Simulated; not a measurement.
# InH− (doublet): inputs that go wrong at distance In1–H2 = 1.894 Å

2 inputs are run for InH− (doublet) as typed; the log has to tell whether the result can be used and what must change.

Program: an electronic-structure code, Gaussian basis. Level of theory: the settings change from run to run. These are calculated values, not measurements.

18 further runs of the same task are left out: 1 for a known fault of the program, 12 that didn't finish, 5 set aside as unsound or not needed.

## 1. The system

The geometry derives from a PBE0/def2-TZVPD stationary point (not a proven minimum). One bond is set to the value named and the two fragments are kept rigid. No spin-orbit coupling is included. Elements past krypton take def2 core potentials.

2 atoms, charge -1, spin multiplicity 2.

Atoms are counted from 1 here; the program's logs count them from 0.

Bond lengths: In1–H2 1.894 Å.

As a file:

```
atom    x (Å)    y (Å)    z (Å)
 In1  0.00000  0.00000  0.00000
  H2  0.00000  0.00000  1.89380
```

## 2. Input 1

Input file in.yaml:

```yaml
crystal:
  periodic: [false, false, false]
  atoms:
    - {symbol: In, position_ang: [0.000000, 0.000000, 0.000000]}
    - {symbol: H, position_ang: [0.000000, 0.000000, 1.893800]}
basis:
  gaussian: {orbitals: def2-SVPD}
total_charge: -1
magnetization: {spin_polarized: false, initial_magnetization: 1}
correlation: {active_space: {window: {electrons: 3, orbitals: 3}, places: [1, 2]}}
accuracy: high
scf: {lower_state_search: full}
```

Command:

```bash
> dft run in.yaml --threads 1 --pin off --events-out ev --progress --plain --max-ram 2393MiB
```

The program printed:

```text
Error: invalid value for `correlation.active_space`: name one of window, places and ras
```

Wall time 0.03 s (1 thread of Arm Neoverse V2, shared host).

**Diagnosis.** The run was refused. The active space is defined twice. Fix: keep one definition.

## 3. Input 2

Input file in.yaml:

```yaml
crystal:
  periodic: [false, false, false]
  atoms:
    - {symbol: In, position_ang: [0.000000, 0.000000, 0.000000]}
    - {symbol: H, position_ang: [0.000000, 0.000000, 1.893800]}
basis:
  gaussian: {orbitals: def2-SVPD}
total_charge: -1
correlation: {method: fic_mrcisd_q, electrons: outside_noble_gas, active_space: {window: {electrons: 3, orbitals: 3}}}
accuracy: high
magnetization: {spin_polarized: true, initial_magnetization: 1}
```

Same command.

The program printed:

```text
Error: invalid value for `correlation.active_space`: it starts from restricted Hartree–Fock orbitals; set hamiltonian.xc: hf without magnetization.spin_polarized
```

Wall time 0.03 s (1 thread of Arm Neoverse V2, shared host).

What is wrong: The run was refused. An active space is asked on unrestricted orbitals. Fix: drop spin_polarized: true.

## 4. Summary

```
input                    level    ended                                              cause    time
    1    CASSCF(3,3)/def2-SVPD  refused                  the active space is defined twice  0.03 s
    2  MRCISD+Q(3,3)/def2-SVPD  refused  an active space is asked on unrestricted orbitals  0.03 s
```

2 refused.
